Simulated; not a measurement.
# GaP (oS8 Cmcm): the structure under pressure, part 3 of 3

Aim: for GaP (oS8 Cmcm), follow the structure under pressure.

DFT PBE, scalar-relativistic, plane waves, PAW. Earlier steps stand in the parts before.

**4. Cell and atoms relaxed at 49.6 GPa**

It takes the final geometry of step 3.

The input, input.yaml:

```yaml
crystal:
  lattice:
    - [2.3373534207, -2.4425928777, 0.0]
    - [2.3373534207, 2.4425928777, 0.0]
    - [0.0, 0.0, 4.4696774661]
  atoms:
    - { symbol: Ga, position: [0.3469702174, 0.6530297826, 0.25] }
    - { symbol: Ga, position: [0.6530297826, 0.3469702174, 0.75] }
    - { symbol: P, position: [0.8417560249, 0.1582439751, 0.25] }
    - { symbol: P, position: [0.1582439751, 0.8417560249, 0.75] }
scf:
  occupations: { method: gaussian, width: 0.1 }
output:
  forces: true
  stress: true
  eigenvalues: true
hamiltonian:
  xc: pbe
basis:
  ecutwfc: 500
kpoints:
  mp_grid: { grid: [14, 14, 12] }
relax:
  f_tol: 0.005
  max_steps: 60
  cell: { stress_tol: 0.05, p_target: 49.6 }
```

Run with:

```console
dft run input.yaml --threads 4 --pin off --max-ram 10240MiB --backend cpu --events-out ev --progress --plain --runs-dir out
```

The program printed:

```text
Warning: RAYON_NUM_THREADS=4 ignored (pool sized by the plan → 4); use --threads N
Engine: dft, x86_64-unknown-linux-gnu
Pseudopotentials: kind: paw
Pseudopotential: Ga, paw, valence charge 13, recommended cutoff 420 eV (normal), Ga.paw
Pseudopotential: P, paw, valence charge 5, recommended cutoff 420 eV (normal), P.paw
Functional definition: PBE
  parameter kappa = 0.804
  parameter beta = 0.06672455060314922
  exchange = pbe_x(kappa = kappa, mu = beta*pi^2/3)
  correlation = pbe_c(beta = beta)
Crystal: 4 atoms, lattice volume = 51.037 Å³
Basis set: ecut = 500 eV, 1297 PW (Γ), exchange–correlation on 50×50×72 points (8 copies of the dense FFT grid, shifted against one another)
Bands: 22, of which v1, the nominal top of the filled ones, is band 18 counted from 1 (17 counted from 0)
Symmetry: 8 space group operations
Space group: Cmcm (ITA 63), of the structure as read, at distance tolerance 3.7e-5 Å
k-points: 399 of 2352
Non-local potential: Ga, projectors of the file, l = 0: 2, l = 1: 2, l = 2: 3, l = 3: 1
Non-local potential: P, projectors of the file, l = 0: 2, l = 1: 2, l = 2: 2
PAW form: soft (Blöchl's): semilocal exchange-correlation on the pseudo side does not see the compensation charge
PAW one-centre angular grid: Ga, 590 points (default); XC on 64 Gauss nodes
PAW one-centre angular grid: P, 110 points (default); XC on 64 Gauss nodes
Initial density: superposition of atomic densities (neutral atoms: chi_scale 0, normalization atom), corrected by the library's trained network
Initial wavefunctions: pseudopotential atomic-orbital guess
Functional: x = pbe(κ = 0.804, μ = 0.2195149727645171), c = pbe(β = 0.06672455060314922)
SCF iter   1: F=—  HF=-9075.586314 eV  |F-HF|=—  |Δ(HF+E_count)|=         —  Δρ=3.05e-3  dr2=4.01e-3  ethr=1.77e-3  ⟨swp⟩=5.4  Hψ=39984  notcnv=0
preconditioner: auto → Kerker (q_TF=auto, 2.574 Å⁻¹)  [metal: Δε(μ)=0.008 eV  Ē_g=14.581 eV  σ=0.100 eV  W_gap=0.04  n_scr=16 (ndim 8)  ℏωp=31.2 eV  f_vac=0.000  D(μ)=1.19/eV (n_scr^D=6)]
SCF iter   2: F=—  HF=-9075.585728 eV  |F-HF|=—  |Δ(HF+E_count)|=   5.86e-4  Δρ=1.80e-3  dr2=1.60e-3  ethr=1.11e-5  ⟨swp⟩=2.6  Hψ=18940  notcnv=0
SCF iter   3: F=—  HF=-9075.585400 eV  |F-HF|=—  |Δ(HF+E_count)|=   3.28e-4  Δρ=5.26e-4  dr2=9.76e-5  ethr=4.46e-6  ⟨swp⟩=2.6  Hψ=15702  notcnv=0
SCF iter   4: F=—  HF=-9075.585281 eV  |F-HF|=—  |Δ(HF+E_count)|=   1.18e-4  Δρ=1.81e-4  dr2=8.47e-6  ethr=2.71e-7  ⟨swp⟩=2.0  Hψ=15893  notcnv=0
SCF iter   5: F=—  HF=-9075.585283 eV  |F-HF|=—  |Δ(HF+E_count)|=   1.96e-6  Δρ=5.32e-5  dr2=9.09e-7  ethr=2.35e-8  ⟨swp⟩=2.0  Hψ=15959  notcnv=0
SCF iter   6: F=—  HF=-9075.585283 eV  |F-HF|=—  |Δ(HF+E_count)|=   4.83e-7  Δρ=1.77e-5  dr2=1.01e-7  ethr=2.52e-9  ⟨swp⟩=2.5  Hψ=15456  notcnv=0
SCF iter   7: F=-9075.585283 eV  HF=-9075.585283 eV  |F-HF|=3.04e-10  |Δ(HF+E_count)|=   1.30e-8  Δρ=2.51e-6  dr2=2.84e-9  ethr=2.78e-10  ⟨swp⟩=4.2  Hψ=32623  notcnv=0
SCF 1 converged in 7 iterations: F = -9075.585283 eV  dr2 = 2.84e-9
relax step   1: F+E_penalty+E_count = -9075.58528293 eV  Δ(F+E_penalty+E_count) = +0.000e0 eV  max|allowed force component| = 1.482e-3 eV/Å  Δτ_max = 0.0000 Å  P = +42.703 GPa  Ω = 51.037 Å³  (7 SCF iters, dr2 threshold 1.00e-7 eV, accepted)
Crystal: 4 atoms, lattice volume = 49.602 Å³
Basis set: ecut = 500 eV, 1233 PW (Γ), exchange–correlation on 50×50×72 points (8 copies of the dense FFT grid, shifted against one another)
Initial density: handed on by an earlier stage of this run
Initial wavefunctions: those handed on with the density
iter 1 solved again at ethr=2.72e-6 eV; its pass at ethr=3.10e-3 eV (dr2=9.78e-4 eV) is discarded
SCF iter   1: F=—  HF=-9075.171923 eV  |F-HF|=—  |Δ(HF+E_count)|=         —  Δρ=1.80e-3  dr2=1.01e-3  ethr=2.72e-6  ⟨swp⟩=1.8  Hψ=49234  notcnv=0
preconditioner: auto → Kerker (q_TF=auto, 2.586 Å⁻¹)  [metal: Δε(μ)=0.017 eV  Ē_g=14.698 eV  σ=0.100 eV  W_gap=0.09  n_scr=14 (ndim 8)  ℏωp=31.6 eV  f_vac=0.000  D(μ)=1.19/eV (n_scr^D=6)]
SCF iter   2: F=—  HF=-9075.171775 eV  |F-HF|=—  |Δ(HF+E_count)|=   1.48e-4  Δρ=1.02e-3  dr2=3.19e-4  ethr=2.72e-6  ⟨swp⟩=1.0  Hψ=8779  notcnv=0
SCF iter   3: F=—  HF=-9075.171726 eV  |F-HF|=—  |Δ(HF+E_count)|=   4.96e-5  Δρ=2.20e-4  dr2=1.64e-5  ethr=8.85e-7  ⟨swp⟩=2.2  Hψ=15568  notcnv=0
SCF iter   4: F=—  HF=-9075.171712 eV  |F-HF|=—  |Δ(HF+E_count)|=   1.40e-5  Δρ=1.05e-4  dr2=2.26e-6  ethr=4.56e-8  ⟨swp⟩=2.0  Hψ=15965  notcnv=0
SCF iter   5: F=-9075.171714 eV  HF=-9075.171714 eV  |F-HF|=1.00e-8  |Δ(HF+E_count)|=   2.11e-6  Δρ=2.22e-5  dr2=1.47e-7  ethr=1.11e-9  ⟨swp⟩=5.2  Hψ=40512  notcnv=0
SCF 2 converged in 5 iterations: F = -9075.171714 eV  dr2 = 1.47e-7
relax step   2: F+E_penalty+E_count = -9075.17171371 eV  Δ(F+E_penalty+E_count) = +4.136e-1 eV  max|allowed force component| = 7.800e-2 eV/Å  Δτ_max = 0.0100 Å  P = +50.036 GPa  Ω = 49.602 Å³  energy of the carried Pulay correction = +2.316e-4 eV  (5 SCF iters, dr2 threshold 4.00e-7 eV, accepted)
Crystal: 4 atoms, lattice volume = 49.628 Å³
iter 1 solved again at ethr=1.63e-7 eV; its pass at ethr=3.10e-3 eV (dr2=5.86e-5 eV) is discarded
SCF iter   1: F=—  HF=-9075.180851 eV  |F-HF|=—  |Δ(HF+E_count)|=         —  Δρ=4.66e-4  dr2=6.21e-5  ethr=1.63e-7  ⟨swp⟩=2.8  Hψ=46678  notcnv=0
preconditioner: auto → Kerker (q_TF=auto, 2.586 Å⁻¹)  [metal: Δε(μ)=0.009 eV  Ē_g=14.712 eV  σ=0.100 eV  W_gap=0.05  n_scr=14 (ndim 8)  ℏωp=31.6 eV  f_vac=0.000  D(μ)=1.19/eV (n_scr^D=6)]
SCF iter   2: F=—  HF=-9075.180842 eV  |F-HF|=—  |Δ(HF+E_count)|=   8.37e-6  Δρ=2.68e-4  dr2=2.21e-5  ethr=1.63e-7  ⟨swp⟩=1.0  Hψ=8787  notcnv=0
SCF iter   3: F=—  HF=-9075.180840 eV  |F-HF|=—  |Δ(HF+E_count)|=   2.95e-6  Δρ=4.04e-5  dr2=5.38e-7  ethr=6.14e-8  ⟨swp⟩=2.8  Hψ=15420  notcnv=0
SCF iter   4: F=-9075.180839 eV  HF=-9075.180839 eV  |F-HF|=1.23e-7  |Δ(HF+E_count)|=   2.75e-7  Δρ=2.00e-5  dr2=1.20e-7  ethr=1.11e-9  ⟨swp⟩=5.1  Hψ=40433  notcnv=0
SCF 3 converged in 4 iterations: F = -9075.180839 eV  dr2 = 1.20e-7
relax step   3: F+E_penalty+E_count = -9075.18083914 eV  Δ(F+E_penalty+E_count) = -9.125e-3 eV  max|allowed force component| = 6.666e-2 eV/Å  Δτ_max = 0.0049 Å  P = +49.756 GPa  Ω = 49.628 Å³  energy of the carried Pulay correction = +2.272e-4 eV  (4 SCF iters, dr2 threshold 4.00e-7 eV, accepted)
Crystal: 4 atoms, lattice volume = 49.472 Å³
Basis set: ecut = 500 eV, 1225 PW (Γ), exchange–correlation on 50×50×72 points (8 copies of the dense FFT grid, shifted against one another)
iter 1 solved again at ethr=9.00e-6 eV; its pass at ethr=3.10e-3 eV (dr2=3.24e-3 eV) is discarded
SCF iter   1: F=—  HF=-9075.136175 eV  |F-HF|=—  |Δ(HF+E_count)|=         —  Δρ=3.52e-3  dr2=3.42e-3  ethr=9.00e-6  ⟨swp⟩=2.0  Hψ=47069  notcnv=0
preconditioner: auto → Kerker (q_TF=auto, 2.588 Å⁻¹)  [metal: Δε(μ)=0.002 eV  Ē_g=14.715 eV  σ=0.100 eV  W_gap=0.01  n_scr=14 (ndim 8)  ℏωp=31.7 eV  f_vac=0.000  D(μ)=1.22/eV (n_scr^D=6)]
SCF iter   2: F=—  HF=-9075.135817 eV  |F-HF|=—  |Δ(HF+E_count)|=   3.58e-4  Δρ=2.05e-3  dr2=1.26e-3  ethr=9.00e-6  ⟨swp⟩=1.0  Hψ=8778  notcnv=0
SCF iter   3: F=—  HF=-9075.135665 eV  |F-HF|=—  |Δ(HF+E_count)|=   1.52e-4  Δρ=2.98e-4  dr2=2.50e-5  ethr=3.51e-6  ⟨swp⟩=2.7  Hψ=15107  notcnv=0
SCF iter   4: F=—  HF=-9075.135653 eV  |F-HF|=—  |Δ(HF+E_count)|=   1.19e-5  Δρ=1.43e-4  dr2=6.27e-6  ethr=6.95e-8  ⟨swp⟩=2.0  Hψ=15953  notcnv=0
SCF iter   5: F=—  HF=-9075.135651 eV  |F-HF|=—  |Δ(HF+E_count)|=   2.23e-6  Δρ=5.24e-5  dr2=9.55e-7  ethr=1.74e-8  ⟨swp⟩=2.0  Hψ=12808  notcnv=0
SCF iter   6: F=-9075.135651 eV  HF=-9075.135651 eV  |F-HF|=2.12e-8  |Δ(HF+E_count)|=   1.79e-7  Δρ=1.04e-5  dr2=3.81e-8  ethr=7.71e-10  ⟨swp⟩=5.2  Hψ=40319  notcnv=0
SCF 4 converged in 6 iterations: F = -9075.135651 eV  dr2 = 3.81e-8
relax step   4: F+E_penalty+E_count = -9075.13565082 eV  Δ(F+E_penalty+E_count) = +4.519e-2 eV  max|allowed force component| = 3.760e-4 eV/Å  Δτ_max = 0.0387 Å  P = +49.636 GPa  Ω = 49.472 Å³  energy of the carried Pulay correction = +2.524e-4 eV  (6 SCF iters, dr2 threshold 2.78e-7 eV, accepted)
Crystal: 4 atoms, lattice volume = 49.451 Å³
iter 1 solved again at ethr=3.13e-7 eV; its pass at ethr=3.10e-3 eV (dr2=1.13e-4 eV) is discarded
SCF iter   1: F=—  HF=-9075.129503 eV  |F-HF|=—  |Δ(HF+E_count)|=         —  Δρ=6.19e-4  dr2=1.25e-4  ethr=3.13e-7  ⟨swp⟩=2.6  Hψ=47967  notcnv=0
preconditioner: auto → Kerker (q_TF=auto, 2.588 Å⁻¹)  [metal: Δε(μ)=0.007 eV  Ē_g=14.709 eV  σ=0.100 eV  W_gap=0.04  n_scr=16 (ndim 8)  ℏωp=31.7 eV  f_vac=0.000  D(μ)=1.25/eV (n_scr^D=6)]
SCF iter   2: F=—  HF=-9075.129484 eV  |F-HF|=—  |Δ(HF+E_count)|=   1.83e-5  Δρ=3.60e-4  dr2=4.49e-5  ethr=3.13e-7  ⟨swp⟩=1.0  Hψ=8778  notcnv=0
SCF iter   3: F=—  HF=-9075.129476 eV  |F-HF|=—  |Δ(HF+E_count)|=   8.17e-6  Δρ=5.20e-5  dr2=8.76e-7  ethr=1.25e-7  ⟨swp⟩=2.3  Hψ=12850  notcnv=0
SCF iter   4: F=—  HF=-9075.129476 eV  |F-HF|=—  |Δ(HF+E_count)|=   1.05e-7  Δρ=2.67e-5  dr2=2.19e-7  ethr=9.37e-10  ⟨swp⟩=6.5  Hψ=45979  notcnv=0
SCF iter   5: F=-9075.129476 eV  HF=-9075.129476 eV  |F-HF|=9.26e-9  |Δ(HF+E_count)|=   2.20e-7  Δρ=7.50e-6  dr2=1.83e-8  ethr=6.10e-10  ⟨swp⟩=5.0  Hψ=38599  notcnv=0
SCF 5 converged in 5 iterations: F = -9075.129476 eV  dr2 = 1.83e-8
relax step   5: F+E_penalty+E_count = -9075.12947580 eV  Δ(F+E_penalty+E_count) = +6.175e-3 eV  max|allowed force component| = 2.636e-3 eV/Å  Δτ_max = 0.0058 Å  P = +49.548 GPa  Ω = 49.451 Å³  energy of the carried Pulay correction = +2.552e-4 eV  (5 SCF iters, dr2 threshold 3.37e-7 eV, accepted)
Crystal: 4 atoms, lattice volume = 49.432 Å³
iter 1 solved again at ethr=3.32e-8 eV; its pass at ethr=3.10e-3 eV (dr2=1.19e-5 eV) is discarded
SCF iter   1: F=—  HF=-9075.123586 eV  |F-HF|=—  |Δ(HF+E_count)|=         —  Δρ=2.19e-4  dr2=1.29e-5  ethr=3.32e-8  ⟨swp⟩=2.5  Hψ=47277  notcnv=0
preconditioner: auto → Kerker (q_TF=auto, 2.588 Å⁻¹)  [metal: Δε(μ)=0.006 eV  Ē_g=14.708 eV  σ=0.100 eV  W_gap=0.04  n_scr=16 (ndim 8)  ℏωp=31.7 eV  f_vac=0.000  D(μ)=1.26/eV (n_scr^D=6)]
SCF iter   2: F=—  HF=-9075.123585 eV  |F-HF|=—  |Δ(HF+E_count)|=   1.22e-6  Δρ=1.26e-4  dr2=4.72e-6  ethr=3.32e-8  ⟨swp⟩=1.0  Hψ=8785  notcnv=0
SCF iter   3: F=-9075.123584 eV  HF=-9075.123584 eV  |F-HF|=5.57e-8  |Δ(HF+E_count)|=   6.58e-7  Δρ=1.46e-5  dr2=7.57e-8  ethr=3.20e-10  ⟨swp⟩=4.0  Hψ=40683  notcnv=0
SCF 6 converged in 3 iterations: F = -9075.123584 eV  dr2 = 7.57e-8
relax step   6: F+E_penalty+E_count = -9075.12358406 eV  Δ(F+E_penalty+E_count) = +5.892e-3 eV  max|allowed force component| = 1.328e-3 eV/Å  Δτ_max = 0.0021 Å  P = +49.601 GPa  Ω = 49.432 Å³  energy of the carried Pulay correction = +2.583e-4 eV  (3 SCF iters, dr2 threshold 1.15e-7 eV, accepted)
Initial wavefunctions: pseudopotential atomic-orbital guess (no wavefunctions were taken with the density)
iter 1 solved again at ethr=1.80e-8 eV; its pass at ethr=3.10e-3 eV (dr2=6.47e-6 eV) is discarded
SCF iter   1: F=—  HF=-9075.123354 eV  |F-HF|=—  |Δ(HF+E_count)|=         —  Δρ=3.61e-5  dr2=2.58e-7  ethr=1.80e-8  ⟨swp⟩=3.1  Hψ=66617  notcnv=0
SCF iter   2: F=—  HF=-9075.123353 eV  |F-HF|=—  |Δ(HF+E_count)|=   4.98e-7  Δρ=2.53e-5  dr2=1.46e-7  ethr=7.17e-10  ⟨swp⟩=2.1  Hψ=14343  notcnv=0
SCF iter   3: F=—  HF=-9075.123353 eV  |F-HF|=—  |Δ(HF+E_count)|=   2.07e-8  Δρ=4.57e-6  dr2=4.54e-9  ethr=4.06e-10  ⟨swp⟩=2.0  Hψ=15511  notcnv=0
SCF iter   4: F=—  HF=-9075.123353 eV  |F-HF|=—  |Δ(HF+E_count)|=   1.50e-8  Δρ=1.80e-6  dr2=1.20e-9  ethr=1.26e-11  ⟨swp⟩=2.0  Hψ=15992  notcnv=0
SCF iter   5: F=—  HF=-9075.123353 eV  |F-HF|=—  |Δ(HF+E_count)|=   1.72e-9  Δρ=5.00e-7  dr2=1.00e-10  ethr=3.34e-12  ⟨swp⟩=2.0  Hψ=15888  notcnv=0
SCF iter   6: F=-9075.123353 eV  HF=-9075.123353 eV  |F-HF|=1.82e-12  |Δ(HF+E_count)|=  9.09e-12  Δρ=8.58e-8  dr2=2.70e-12  ethr=1.00e-12  ⟨swp⟩=4.0  Hψ=31937  notcnv=0
SCF 7 converged in 6 iterations: F = -9075.123353 eV  dr2 = 2.70e-12
relax step   7: F+E_penalty+E_count = -9075.12335307 eV  Δ(F+E_penalty+E_count) = +2.310e-4 eV  max|allowed force component| = 1.299e-3 eV/Å  Δτ_max = 0.0000 Å  P = +49.596 GPa  Ω = 49.432 Å³  stress off target by 3.03e-2 GPa  SCF on the basis re-selected at this cell (its energy is not comparable with the rows above)  (6 SCF iters)
basis re-selected at this cell: Δ(F+E_penalty+E_count) = +2.310e-4 eV, ΔP = -0.005 GPa vs the last step (what re-selecting the basis moved, of the pressure what is left beyond the Pulay correction that the steps carried, after the strain that the cell walked since its last selection, with what the two solves' SCF thresholds leave and, on support functions, any second-order correction that the steps lacked; it is no measure of the basis error at this ecutwfc). This SCF's stress stands 3.03e-2 GPa from its target on what of the cell is left free (relax.cell.stress_tol is 5.00e-2 GPa) and its largest allowed force component is 1.30e-3 eV/Å (relax.f_tol is 5.00e-3 eV/Å): within both
SCF converged after 6 iterations
Free energy (F): -9075.123353 eV
Harris-Foulkes:  -9075.123353 eV  (|F-HF|=1.82e-12)
Internal energy: -9075.117063 eV  (E = F + TS)
E sigma→0 (E₀):  -9075.120208 eV
Entropy (-TS):   -0.006290 eV (-1.573 meV/atom)
Fermi energy:    15.261497 eV
--- Per-component energies (eV) ---
  E_band       = 128.417711
  E_kinetic    = 394.036980
  E_local      = -3492.787996  (includes V_loc(G=0)·N_el)
  E_nonlocal   = 918.433170
  E_hartree    = 1696.483672
  E_xc         = -272.111823
  E_vxc        = -252.174639  (∫ρ·V_xc dr)
  E_paw        = -5113.639625  (= ΣΔE_a)
  E_vpaw       = -832.057083  (= ΣTr[D̂ρ^β])
  E_aug_tail   = -0.000084  (compensation charges beyond the density's cutoff)
  E_ewald      = -3205.531357
  E_smearing   = -0.006290  (= −TS)
  E_closure    = -0.000000  (closes the sum)
  Σ components = -9075.123353   (vs F -9075.123353, Δ=0.00e0)
--- Forces (eV/Å), atoms counted from 1 ---
  atom   1  Ga     0.00000000     0.00088040     0.00000000
  atom   2  Ga     0.00000000    -0.00088040     0.00000000
  atom   3  P      0.00000000    -0.00129887     0.00000000
  atom   4  P      0.00000000     0.00129887     0.00000000
  max |Σ_I F_I| component: 0.00e0 eV/Å
--- Stress (GPa, compression-positive) ---
       49.601635       0.000000       0.000000
        0.000000      49.616211       0.000000
        0.000000       0.000000      49.569715
  P = ⅓ Tr σ = 49.5959 GPa (495.959 kbar)
--- Band table (eV; the first three rows and the last of 399) ---
  k-point 0: bands = ["-1.6252", "-0.7571", "-0.4690", "-0.4314", "-0.3868", "-0.3352", "-0.3191", "-0.2454", "-0.2421", "-0.1989", "-0.1559", "5.5210", "6.7123", "10.6076", "10.8614", "11.4322", "12.3790", "16.3708", "17.5134", "18.2258", "18.8657", "19.2897"]
  k-point 1: bands = ["-1.5762", "-0.7630", "-0.4556", "-0.4352", "-0.3908", "-0.3458", "-0.3167", "-0.2524", "-0.2316", "-0.1947", "-0.1481", "4.8225", "7.4628", "10.6452", "10.9379", "11.4616", "12.3848", "15.9729", "16.9344", "18.6273", "19.0895", "19.5198"]
  k-point 2: bands = ["-1.4334", "-0.7760", "-0.4415", "-0.4222", "-0.4011", "-0.3679", "-0.3086", "-0.2656", "-0.2099", "-0.1840", "-0.1333", "3.8137", "8.5956", "10.7547", "11.1946", "11.5470", "12.3973", "15.2360", "16.0585", "18.6510", "19.3285", "19.6456"]
  k-point 398: bands = ["-0.8104", "-0.8104", "-0.5196", "-0.5196", "-0.2963", "-0.2963", "-0.1507", "-0.1507", "-0.1503", "-0.1503", "5.1030", "5.1030", "6.9153", "6.9153", "8.3503", "8.3503", "8.4672", "8.4672", "18.6053", "18.6053", "21.8835", "21.8835"]
--- Relaxed structure (6 steps of the walk, 6 accepted, 1 SCFs on fresh bases) ---
  F+E_penalty+E_count = -9075.12335307 eV   max|allowed force component| = 1.299e-3 eV/Å   (the final SCF, on the basis selected at the relaxed cell)
  cell:  # Å, volume = 49.4318 Å³
    - [2.315111989712061, -2.4292820927083554, 0.0]
    - [2.315111989712061, 2.4292820927083554, 0.0]
    - [0.0, 0.0, 4.3946748620899285]
  atoms:
    - { symbol: Ga, position: [0.3562878438807369, 0.6437121561192631, 0.24999999999999997] }
    - { symbol: Ga, position: [0.6437121561192631, 0.3562878438807369, 0.7499999999999999] }
    - { symbol: P, position: [0.8543654878079742, 0.14563451219202583, 0.24999999999999997] }
    - { symbol: P, position: [0.14563451219202583, 0.8543654878079742, 0.7499999999999999] }
```

Run time: 25 s. Hardware: 4 threads of AMD EPYC 9R45 (Zen 5), shared host; peak memory 0.81 GiB.

Step by step:

```
step  energy from step 1 (eV/cell)  largest force component (eV/Å)  pressure (GPa)  volume (Å³)
   1                        0.0000                          0.0015           42.70        51.04
   2                        0.4136                          0.0780           50.04        49.60
   3                        0.4044                          0.0667           49.76        49.63
   4                        0.4496                          0.0004           49.64        49.47
   5                        0.4558                          0.0026           49.55        49.45
   6                        0.4617                          0.0013           49.60        49.43
   7                        0.4619                          0.0013           49.60        49.43
```

Step 1 is the start. Step 7 repeats the geometry before it on a plane-wave basis chosen anew for that cell, so its energy need not be comparable with the rows above.

Lengths and angles in the start's conventional setting:

«Before» is this run's own start.

|  | before | after | change |
| --- | --- | --- | --- |
| a (Å) | 4.675 | 4.630 | -1.0 % |
| b (Å) | 4.885 | 4.859 | -0.5 % |
| c (Å) | 4.470 | 4.395 | -1.7 % |
| volume (Å³/atom) | 12.76 | 12.36 | -3.1 % |
| shortest distance (Å) | 2.337 | 2.315 | -1.0 % |
| space group (0.01 Å) | Cmcm | Cmcm | same |

The run keeps the 8 symmetry operations of the start, so it could not have lowered the symmetry.

**5. Results**

This closing draws on all 3 parts.

| step | volume (Å³/atom) | pressure (GPa) | energy above the lowest (meV/atom) | gap on the mesh (eV) | time |
| --- | --- | --- | --- | --- | --- |
| 2 | 13.54 | 30.7 | 0.0 | 0.00 | 35 s |
| 3 | 12.76 | 42.7 | 178.0 | 0.00 | 28 s |
| 4 | 12.36 | 49.6 | 293.6 | 0.00 | 25 s |

What this shows: From 30.7 to 49.6 GPa the volume falls by 8.7 %; both ends are metals on the mesh. The space group stays Cmcm, which the runs' symmetry holds.
